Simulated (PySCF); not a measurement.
# C₄H₈BP: core binding energies at several levels of theory, part 3 of 4

PySCF 2.14.0. Atoms count from 0. The steps go on from the part before.

**6. Core holes by ΔSCF: HF, X2C**

The job: settings as JSON, then the geometry in Å.

```
{"job": {"kind": "xps", "xc": "HF"}, "charge": 0, "multiplicity": 1}
C     -2.238802    -1.685873     0.050586
C     -1.675733    -0.581242    -0.464718
C     -0.276059    -0.249015    -0.302220
C      0.332117     0.845549    -0.824415
B      1.836837     1.145378    -0.701139
P      3.036164     0.162670     0.389935
H     -3.300040    -1.907113    -0.084889
H     -1.647900    -2.405058     0.626159
H     -2.287228     0.122948    -1.040880
H      0.317426    -0.965999     0.281623
H     -0.301222     1.522323    -1.414102
H      2.351400     1.964024    -1.429999
H      3.918558     1.196118     0.802676
H      2.318431     0.018443     1.609538
```

Level: delta-SCF UKS HF, pcX-2 on the ionised atom, pcseg-1 elsewhere, spin-free X2C.

Standard output:

```text
ground state, core basis on atom 0 (C), 159 functions
  cycle   1  E = -522.18111364  |g| = 4.17e-01
  cycle   2  E = -522.25357846  |g| = 1.41e-01
  cycle   3  E = -522.26079813  |g| = 6.79e-02
  cycle   4  E = -522.26239709  |g| = 1.30e-02
  cycle   5  E = -522.26248576  |g| = 4.23e-03
  cycle   6  E = -522.26250446  |g| = 1.38e-03
  cycle   7  E = -522.26250702  |g| = 4.37e-04
  E(ground) = -522.26250702 Eh
hole in C 1s of atom 0
  cycle   1  E = -511.00392162  |g| = 1.49e+00
  cycle   2  E = -511.30079202  |g| = 9.16e-01
  cycle   3  E = -511.58990457  |g| = 1.25e-01
  cycle   4  E = -511.59985335  |g| = 3.92e-02
  cycle   5  E = -511.60158023  |g| = 2.29e-02
  cycle   6  E = -511.60296219  |g| = 1.39e-02
  cycle   7  E = -511.60353266  |g| = 1.08e-02
  cycle   8  E = -511.60406390  |g| = 9.27e-03
  cycle   9  E = -511.60481734  |g| = 7.99e-03
  cycle  10  E = -511.60527314  |g| = 7.57e-03
  cycle  11  E = -511.60571396  |g| = 7.35e-03
  cycle  12  E = -511.60689092  |g| = 5.57e-03
  cycle  13  E = -511.60746441  |g| = 2.62e-03
  cycle  14  E = -511.60736138  |g| = 2.95e-03
  cycle  15  E = -511.60747754  |g| = 9.29e-04
  cycle  16  E = -511.60748247  |g| = 2.46e-04
  E(ion) = -511.60748247 Eh   <S^2> = 1.1591   hole on atom = 1.000   binding energy = 289.938 eV
ground state, core basis on atom 1 (C), 159 functions
  cycle   1  E = -522.26415832  |g| = 2.70e-02
  cycle   2  E = -522.26423825  |g| = 5.93e-03
  cycle   3  E = -522.26424604  |g| = 3.52e-03
  cycle   4  E = -522.26424918  |g| = 4.95e-04
  E(ground) = -522.26424918 Eh
hole in C 1s of atom 1
  cycle   1  E = -511.00641010  |g| = 1.50e+00
  cycle   2  E = -511.30879518  |g| = 8.80e-01
  cycle   3  E = -511.56825789  |g| = 1.38e-01
  cycle   4  E = -511.57754443  |g| = 4.07e-02
  cycle   5  E = -511.57893598  |g| = 2.29e-02
  cycle   6  E = -511.58041621  |g| = 1.88e-02
  cycle   7  E = -511.58184034  |g| = 1.70e-02
  cycle   8  E = -511.58358690  |g| = 1.64e-02
  cycle   9  E = -511.58531320  |g| = 1.56e-02
  cycle  10  E = -511.58692350  |g| = 1.52e-02
  cycle  11  E = -511.58847331  |g| = 1.49e-02
  cycle  12  E = -511.58955670  |g| = 1.41e-02
  cycle  13  E = -511.59094053  |g| = 2.08e-02
  cycle  14  E = -511.59250817  |g| = 7.60e-03
  cycle  15  E = -511.59172853  |g| = 9.86e-03
  cycle  16  E = -511.59282900  |g| = 2.62e-03
  cycle  17  E = -511.59285818  |g| = 3.26e-04
  cycle  18  E = -511.59285689  |g| = 5.09e-04
  cycle  19  E = -511.59285855  |g| = 7.29e-05
  E(ion) = -511.59285855 Eh   <S^2> = 1.4186   hole on atom = 1.000   binding energy = 290.383 eV
ground state, core basis on atom 2 (C), 159 functions
  cycle   1  E = -522.26349033  |g| = 2.76e-02
  cycle   2  E = -522.26358427  |g| = 5.39e-03
  cycle   3  E = -522.26359290  |g| = 2.48e-03
  cycle   4  E = -522.26359465  |g| = 5.28e-04
  cycle   5  E = -522.26359487  |g| = 2.00e-04
  E(ground) = -522.26359487 Eh
hole in C 1s of atom 2
  cycle   1  E = -510.99089123  |g| = 1.50e+00
  cycle   2  E = -511.25961577  |g| = 9.44e-01
  cycle   3  E = -511.56432256  |g| = 1.43e-01
  cycle   4  E = -511.57517922  |g| = 4.46e-02
  cycle   5  E = -511.57699290  |g| = 2.56e-02
  cycle   6  E = -511.57899721  |g| = 2.10e-02
  cycle   7  E = -511.58100656  |g| = 1.98e-02
  cycle   8  E = -511.58251513  |g| = 1.95e-02
  cycle   9  E = -511.58463165  |g| = 1.92e-02
  cycle  10  E = -511.58731721  |g| = 1.82e-02
  cycle  11  E = -511.59052049  |g| = 1.52e-02
  cycle  12  E = -511.59327651  |g| = 7.63e-03
  cycle  13  E = -511.59303445  |g| = 8.98e-03
  cycle  14  E = -511.59271398  |g| = 8.67e-03
  cycle  15  E = -511.59330850  |g| = 2.98e-03
  cycle  16  E = -511.59335974  |g| = 1.19e-03
  cycle  17  E = -511.59336719  |g| = 2.98e-04
  E(ion) = -511.59336719 Eh   <S^2> = 1.4569   hole on atom = 1.000   binding energy = 290.352 eV
ground state, core basis on atom 3 (C), 159 functions
  cycle   1  E = -522.26264110  |g| = 2.60e-02
  cycle   2  E = -522.26270692  |g| = 6.63e-03
  cycle   3  E = -522.26271607  |g| = 3.76e-03
  cycle   4  E = -522.26271961  |g| = 3.93e-04
  E(ground) = -522.26271961 Eh
hole in C 1s of atom 3
  cycle   1  E = -511.03830829  |g| = 1.50e+00
  cycle   2  E = -511.32893836  |g| = 9.12e-01
  cycle   3  E = -511.61942941  |g| = 1.29e-01
  cycle   4  E = -511.62837813  |g| = 3.29e-02
  cycle   5  E = -511.62955236  |g| = 1.91e-02
  cycle   6  E = -511.63048115  |g| = 1.08e-02
  cycle   7  E = -511.63094029  |g| = 7.53e-03
  cycle   8  E = -511.63126194  |g| = 5.90e-03
  cycle   9  E = -511.63152248  |g| = 4.69e-03
  cycle  10  E = -511.63171683  |g| = 4.30e-03
  cycle  11  E = -511.63192563  |g| = 3.84e-03
  cycle  12  E = -511.63227301  |g| = 2.85e-03
  cycle  13  E = -511.63241673  |g| = 1.47e-03
  cycle  14  E = -511.63243105  |g| = 6.57e-04
  cycle  15  E = -511.63243504  |g| = 2.34e-04
  E(ion) = -511.63243504 Eh   <S^2> = 0.9816   hole on atom = 1.000   binding energy = 289.265 eV
ground state, core basis on atom 4 (B), 159 functions
  cycle   1  E = -522.25418090  |g| = 2.38e-02
  cycle   2  E = -522.25425676  |g| = 4.52e-03
  cycle   3  E = -522.25426259  |g| = 2.17e-03
  cycle   4  E = -522.25426389  |g| = 3.81e-04
  E(ground) = -522.25426389 Eh
hole in B 1s of atom 4
  cycle   1  E = -514.64421667  |g| = 1.15e+00
  cycle   2  E = -514.73104292  |g| = 8.14e-01
  cycle   3  E = -515.05291000  |g| = 2.03e-01
  cycle   4  E = -515.07805073  |g| = 4.04e-02
  cycle   5  E = -515.08002911  |g| = 2.03e-02
  cycle   6  E = -515.08121936  |g| = 1.48e-02
  cycle   7  E = -515.08216685  |g| = 1.29e-02
  cycle   8  E = -515.08298464  |g| = 1.30e-02
  cycle   9  E = -515.08284718  |g| = 1.29e-02
  cycle  10  E = -515.08086990  |g| = 1.17e-02
  cycle  11  E = -515.07951412  |g| = 1.06e-02
  cycle  12  E = -515.07940530  |g| = 7.50e-03
  cycle  13  E = -515.07932500  |g| = 5.95e-03
  cycle  14  E = -515.07941818  |g| = 4.13e-03
  cycle  15  E = -515.07947959  |g| = 3.06e-03
  cycle  16  E = -515.07954765  |g| = 2.10e-03
  cycle  17  E = -515.07956563  |g| = 1.04e-03
  cycle  18  E = -515.07957277  |g| = 7.92e-04
  cycle  19  E = -515.07957629  |g| = 6.37e-04
  cycle  20  E = -515.07958044  |g| = 5.28e-04
  cycle  21  E = -515.07958374  |g| = 3.80e-04
  E(ion) = -515.07958374 Eh   <S^2> = 0.9871   hole on atom = 1.000   binding energy = 195.233 eV
ground state, core basis on atom 5 (P), 170 functions
  cycle   1  E = -522.35685541  |g| = 8.36e-02
  cycle   2  E = -522.35701457  |g| = 6.91e-03
  cycle   3  E = -522.35702286  |g| = 1.82e-03
  cycle   4  E = -522.35702404  |g| = 6.58e-04
  cycle   5  E = -522.35702435  |g| = 3.01e-04
  E(ground) = -522.35702435 Eh
hole in P 1s of atom 5
  cycle   1  E = -442.21496079  |g| = 4.68e+00
  cycle   2  E = -443.21448985  |g| = 1.06e+00
  cycle   3  E = -443.32936900  |g| = 9.76e-02
  cycle   4  E = -443.33204331  |g| = 1.74e-02
  cycle   5  E = -443.33228103  |g| = 7.49e-03
  cycle   6  E = -443.33235372  |g| = 3.43e-03
  cycle   7  E = -443.33238469  |g| = 1.87e-03
  cycle   8  E = -443.33239346  |g| = 7.00e-04
  cycle   9  E = -443.33239460  |g| = 4.10e-04
  E(ion) = -443.33239460 Eh   <S^2> = 0.7545   hole on atom = 1.000   binding energy = 2150.370 eV
hole in P 2p of atom 5
  cycle   1  E = -516.99668816  |g| = 1.34e+00
  cycle   2  E = -517.33001134  |g| = 4.56e-01
  cycle   3  E = -517.36952658  |g| = 2.99e-02
  cycle   4  E = -517.37038843  |g| = 1.29e-02
  cycle   5  E = -517.37065022  |g| = 8.23e-03
  cycle   6  E = -517.37079133  |g| = 3.99e-03
  cycle   7  E = -517.37083530  |g| = 1.90e-03
  cycle   8  E = -517.37084542  |g| = 9.06e-04
  cycle   9  E = -517.37084742  |g| = 4.43e-04
  E(ion) = -517.37084742 Eh   <S^2> = 0.7638   hole on atom = 1.002   binding energy = 135.681 eV
  2p3/2 = 135.389 eV   2p1/2 = 136.240 eV
```

Wall time 41 s (1 thread of Arm Neoverse V1, shared host); peak memory 0.66 GiB.

Binding energies by hole, beside the orbital energy of the ground state; the difference holds orbital relaxation and, for a density functional, its self-interaction error:

```
     hole  stands for                  environment  ΔSCF (eV; 2p as the shell's mean)  −ε (eV)   ⟨S²⟩
C1s on C0          C0         terminal =CH2 carbon                  289.94 (doubtful)    306.4  1.159
C1s on C1          C1                    alkene CH                  290.38 (doubtful)    306.3  1.419
C1s on C2          C2                    alkene CH                  290.35 (doubtful)    306.7  1.457
C1s on C3          C3                    alkene CH                  289.26 (doubtful)    305.4  0.982
B1s on B4          B4      boron bonded to C, P, H                  195.23 (doubtful)    207.1  0.987
P1s on P5          P5  phosphorus bonded to B, 2 H                            2150.37   2180.8  0.754
P2p on P5          P5  phosphorus bonded to B, 2 H                             135.67    145.9  0.764
```

Doubtful: the ion did not converge, its hole moved, or its ⟨S²⟩ is well above 0.75.

With the spin-orbit splitting: P5 2p3/2 135.39, 2p1/2 136.24 eV. The table gives each 2p level as the mean over the whole 2p shell (two parts 2p3/2, one part 2p1/2), which differs a little from the single hole in the log.

**7. Core holes by ΔSCF: SCAN, X2C**

The job, as its differences from that of step 6:

```diff
@@ -1,2 +1,2 @@
-{"job": {"kind": "xps", "xc": "HF"}, "charge": 0, "multiplicity": 1}
+{"job": {"kind": "xps", "basis": "pcX-1"}, "charge": 0, "multiplicity": 1}
 C     -2.238802    -1.685873     0.050586
```

Level: delta-SCF UKS SCAN, pcX-1 on the ionised atom, pcseg-1 elsewhere, spin-free X2C.

Standard output:

```text
ground state, core basis on atom 0 (C), 138 functions
  cycle   1  E = -524.00507584  |g| = 4.14e-01
  cycle   2  E = -523.96940744  |g| = 5.22e-01
  cycle   3  E = -524.04748395  |g| = 1.90e-01
  cycle   4  E = -524.05911045  |g| = 3.58e-02
  cycle   5  E = -524.05946199  |g| = 1.38e-02
  cycle   6  E = -524.05953084  |g| = 4.24e-03
  cycle   7  E = -524.05953775  |g| = 1.27e-03
  cycle   8  E = -524.05953965  |g| = 5.53e-04
  cycle   9  E = -524.05953910  |g| = 2.72e-04
  E(ground) = -524.08978665 Eh
hole in C 1s of atom 0
  cycle   1  E = -512.79642581  |g| = 1.50e+00
  cycle   2  E = -511.08712952  |g| = 2.03e+00
  cycle   3  E = -512.99928603  |g| = 7.14e-01
  cycle   4  E = -513.24032375  |g| = 4.81e-01
  cycle   5  E = -513.38309614  |g| = 1.38e-01
  cycle   6  E = -513.39266130  |g| = 8.02e-02
  cycle   7  E = -513.39707633  |g| = 3.24e-02
  cycle   8  E = -513.39776760  |g| = 1.48e-02
  cycle   9  E = -513.39794576  |g| = 3.82e-03
  cycle  10  E = -513.39796666  |g| = 2.57e-03
  cycle  11  E = -513.39797894  |g| = 1.62e-03
  cycle  12  E = -513.39798768  |g| = 1.21e-03
  cycle  13  E = -513.39799209  |g| = 7.22e-04
  cycle  14  E = -513.39799344  |g| = 4.65e-04
  E(ion) = -513.42747458 Eh   <S^2> = 0.7983   hole on atom = 1.000   binding energy = 290.136 eV
ground state, core basis on atom 1 (C), 138 functions
  cycle   1  E = -524.05927477  |g| = 5.95e-02
  cycle   2  E = -524.05536294  |g| = 1.28e-01
  cycle   3  E = -524.06010600  |g| = 1.46e-02
  cycle   4  E = -524.06015532  |g| = 8.43e-03
  cycle   5  E = -524.06017879  |g| = 2.95e-03
  cycle   6  E = -524.06018029  |g| = 7.31e-04
  cycle   7  E = -524.06018148  |g| = 1.47e-04
  E(ground) = -524.09046651 Eh
hole in C 1s of atom 1
  cycle   1  E = -512.79330985  |g| = 1.51e+00
  cycle   2  E = -510.41345849  |g| = 2.24e+00
  cycle   3  E = -512.72813561  |g| = 8.82e-01
  cycle   4  E = -513.25625331  |g| = 4.31e-01
  cycle   5  E = -513.31441309  |g| = 2.92e-01
  cycle   6  E = -513.36305714  |g| = 1.08e-01
  cycle   7  E = -513.37245195  |g| = 3.18e-02
  cycle   8  E = -513.37321602  |g| = 1.64e-02
  cycle   9  E = -513.37355931  |g| = 1.02e-02
  cycle  10  E = -513.37374514  |g| = 7.96e-03
  cycle  11  E = -513.37397280  |g| = 8.08e-03
  cycle  12  E = -513.37433084  |g| = 6.59e-03
  cycle  13  E = -513.37453806  |g| = 4.83e-03
  cycle  14  E = -513.37460462  |g| = 3.69e-03
  cycle  15  E = -513.37468162  |g| = 4.44e-03
  cycle  16  E = -513.37470416  |g| = 1.20e-03
  cycle  17  E = -513.37470415  |g| = 8.51e-04
  cycle  18  E = -513.37470605  |g| = 3.85e-04
  E(ion) = -513.40342029 Eh   <S^2> = 0.9457   hole on atom = 1.000   binding energy = 290.809 eV
ground state, core basis on atom 2 (C), 138 functions
  cycle   1  E = -524.05976995  |g| = 4.52e-02
  cycle   2  E = -524.05877405  |g| = 7.44e-02
  cycle   3  E = -524.06012251  |g| = 1.78e-02
  cycle   4  E = -524.06021866  |g| = 6.74e-03
  cycle   5  E = -524.06023350  |g| = 1.30e-03
  cycle   6  E = -524.06023421  |g| = 3.96e-04
  E(ground) = -524.09039722 Eh
hole in C 1s of atom 2
  cycle   1  E = -512.78599585  |g| = 1.51e+00
  cycle   2  E = -510.87923301  |g| = 2.22e+00
  cycle   3  E = -513.06952183  |g| = 6.62e-01
  cycle   4  E = -513.15191160  |g| = 5.60e-01
  cycle   5  E = -513.33532789  |g| = 2.42e-01
  cycle   6  E = -513.37418878  |g| = 6.92e-02
  cycle   7  E = -513.37713416  |g| = 2.70e-02
  cycle   8  E = -513.37769346  |g| = 1.36e-02
  cycle   9  E = -513.37790478  |g| = 9.47e-03
  cycle  10  E = -513.37806470  |g| = 7.67e-03
  cycle  11  E = -513.37828313  |g| = 6.23e-03
  cycle  12  E = -513.37852847  |g| = 3.65e-03
  cycle  13  E = -513.37859448  |g| = 2.29e-03
  cycle  14  E = -513.37860593  |g| = 1.13e-03
  cycle  15  E = -513.37861228  |g| = 5.22e-04
  cycle  16  E = -513.37861164  |g| = 2.98e-04
  E(ion) = -513.40732851 Eh   <S^2> = 0.9173   hole on atom = 1.000   binding energy = 290.701 eV
ground state, core basis on atom 3 (C), 138 functions
  cycle   1  E = -524.05917746  |g| = 5.30e-02
  cycle   2  E = -524.05636194  |g| = 1.11e-01
  cycle   3  E = -524.05976675  |g| = 1.55e-02
  cycle   4  E = -524.05984031  |g| = 7.24e-03
  cycle   5  E = -524.05985547  |g| = 3.24e-03
  cycle   6  E = -524.05985921  |g| = 6.17e-04
  cycle   7  E = -524.05985800  |g| = 1.52e-04
  E(ground) = -524.09013112 Eh
hole in C 1s of atom 3
  cycle   1  E = -512.82290241  |g| = 1.51e+00
  cycle   2  E = -511.38860683  |g| = 2.11e+00
  cycle   3  E = -513.14743967  |g| = 6.48e-01
  cycle   4  E = -513.28288241  |g| = 4.25e-01
  cycle   5  E = -513.40374740  |g| = 1.46e-01
  cycle   6  E = -513.41362188  |g| = 6.50e-02
  cycle   7  E = -513.41608739  |g| = 1.29e-02
  cycle   8  E = -513.41619593  |g| = 6.65e-03
  cycle   9  E = -513.41623418  |g| = 3.52e-03
  cycle  10  E = -513.41625196  |g| = 2.14e-03
  cycle  11  E = -513.41626445  |g| = 1.62e-03
  cycle  12  E = -513.41627247  |g| = 1.06e-03
  cycle  13  E = -513.41627549  |g| = 6.39e-04
  cycle  14  E = -513.41627763  |g| = 3.31e-04
  E(ion) = -513.44516281 Eh   <S^2> = 0.7979   hole on atom = 1.000   binding energy = 289.664 eV
ground state, core basis on atom 4 (B), 138 functions
  cycle   1  E = -524.05690758  |g| = 3.84e-02
  cycle   2  E = -524.05522865  |g| = 7.88e-02
  cycle   3  E = -524.05718269  |g| = 1.37e-02
  cycle   4  E = -524.05723869  |g| = 6.16e-03
  cycle   5  E = -524.05725264  |g| = 1.41e-03
  cycle   6  E = -524.05725024  |g| = 4.36e-04
  E(ground) = -524.08873454 Eh
hole in B 1s of atom 4
  cycle   1  E = -516.45226471  |g| = 1.17e+00
  cycle   2  E = -514.37348394  |g| = 2.02e+00
  cycle   3  E = -516.51354002  |g| = 6.91e-01
  cycle   4  E = -516.68670157  |g| = 4.89e-01
  cycle   5  E = -516.87384428  |g| = 1.57e-01
  cycle   6  E = -516.88493884  |g| = 1.31e-01
  cycle   7  E = -516.89788477  |g| = 2.26e-02
  cycle   8  E = -516.89831635  |g| = 1.72e-02
  cycle   9  E = -516.89860527  |g| = 9.81e-03
  cycle  10  E = -516.89866773  |g| = 1.21e-02
  cycle  11  E = -516.89885959  |g| = 4.62e-03
  cycle  12  E = -516.89889468  |g| = 2.18e-03
  cycle  13  E = -516.89890344  |g| = 1.49e-03
  cycle  14  E = -516.89890853  |g| = 1.25e-03
  cycle  15  E = -516.89891458  |g| = 7.72e-04
  cycle  16  E = -516.89891943  |g| = 6.24e-04
  cycle  17  E = -516.89892073  |g| = 5.16e-04
  cycle  18  E = -516.89892070  |g| = 1.67e-04
  E(ion) = -516.93119332 Eh   <S^2> = 0.9640   hole on atom = 1.000   binding energy = 194.767 eV
ground state, core basis on atom 5 (P), 150 functions
  cycle   1  E = -524.17477465  |g| = 2.13e-01
  cycle   2  E = -524.17459295  |g| = 3.71e-02
  cycle   3  E = -524.17390318  |g| = 5.85e-02
  cycle   4  E = -524.17507866  |g| = 9.20e-03
  cycle   5  E = -524.17509278  |g| = 6.71e-03
  cycle   6  E = -524.17510815  |g| = 1.20e-03
  cycle   7  E = -524.17510831  |g| = 2.57e-04
  E(ground) = -524.17431210 Eh
hole in P 1s of atom 5
  cycle   1  E = -444.02918769  |g| = 4.71e+00
  cycle   2  E = -442.75046521  |g| = 2.38e+00
  cycle   3  E = -432.99132647  |g| = 2.96e+00
  cycle   4  E = -445.08955968  |g| = 4.08e-01
  cycle   5  E = -445.01994414  |g| = 5.04e-01
  cycle   6  E = -445.17368457  |g| = 1.19e-01
  cycle   7  E = -445.18036988  |g| = 4.44e-02
  cycle   8  E = -445.18083415  |g| = 3.25e-02
  cycle   9  E = -445.18158848  |g| = 7.24e-03
  cycle  10  E = -445.18161981  |g| = 2.23e-03
  cycle  11  E = -445.18162197  |g| = 9.46e-04
  cycle  12  E = -445.18162342  |g| = 3.00e-04
  E(ion) = -445.18252154 Eh   <S^2> = 0.7518   hole on atom = 1.000   binding energy = 2149.476 eV
hole in P 2p of atom 5
  cycle   1  E = -518.76283372  |g| = 1.38e+00
  cycle   2  E = -517.19104031  |g| = 1.57e+00
  cycle   3  E = -516.88820558  |g| = 1.39e+00
  cycle   4  E = -519.13435284  |g| = 1.73e-01
  cycle   5  E = -519.13320696  |g| = 1.83e-01
  cycle   6  E = -519.15306833  |g| = 7.61e-02
  cycle   7  E = -519.15642227  |g| = 2.53e-02
  cycle   8  E = -519.15682188  |g| = 7.63e-03
  cycle   9  E = -519.15685538  |g| = 3.73e-03
  cycle  10  E = -519.15686338  |g| = 1.54e-03
  cycle  11  E = -519.15686403  |g| = 6.04e-04
  cycle  12  E = -519.15686431  |g| = 2.27e-04
  E(ion) = -519.16684343 Eh   <S^2> = 0.7532   hole on atom = 1.002   binding energy = 136.260 eV
  2p3/2 = 136.035 eV   2p1/2 = 136.923 eV
```

It took 46 s on 1 thread of Arm Neoverse V1, shared host; peak memory 0.55 GiB.

The holes in one table. −ε is the ground-state orbital energy:

```
     hole  stands for                  environment  ΔSCF (eV; 2p as the shell's mean)  −ε (eV)   ⟨S²⟩
C1s on C0          C0         terminal =CH2 carbon                             290.14    274.1  0.798
C1s on C1          C1                    alkene CH                  290.81 (doubtful)    274.2  0.946
C1s on C2          C2                    alkene CH                  290.70 (doubtful)    274.4  0.917
C1s on C3          C3                    alkene CH                             289.66    273.4  0.798
B1s on B4          B4      boron bonded to C, P, H                  194.77 (doubtful)    180.0  0.964
P1s on P5          P5  phosphorus bonded to B, 2 H                            2149.48   2092.4  0.752
P2p on P5          P5  phosphorus bonded to B, 2 H                             136.33    125.5  0.753
```

Doubtful: the ion did not converge, its hole moved, or its ⟨S²⟩ is well above 0.75.

With the spin-orbit splitting: P5 2p3/2 136.04, 2p1/2 136.92 eV. The table gives each 2p level as the mean over the whole 2p shell (two parts 2p3/2, one part 2p1/2), which differs a little from the single hole in the log.

(Part 3 of 4 ends here.)
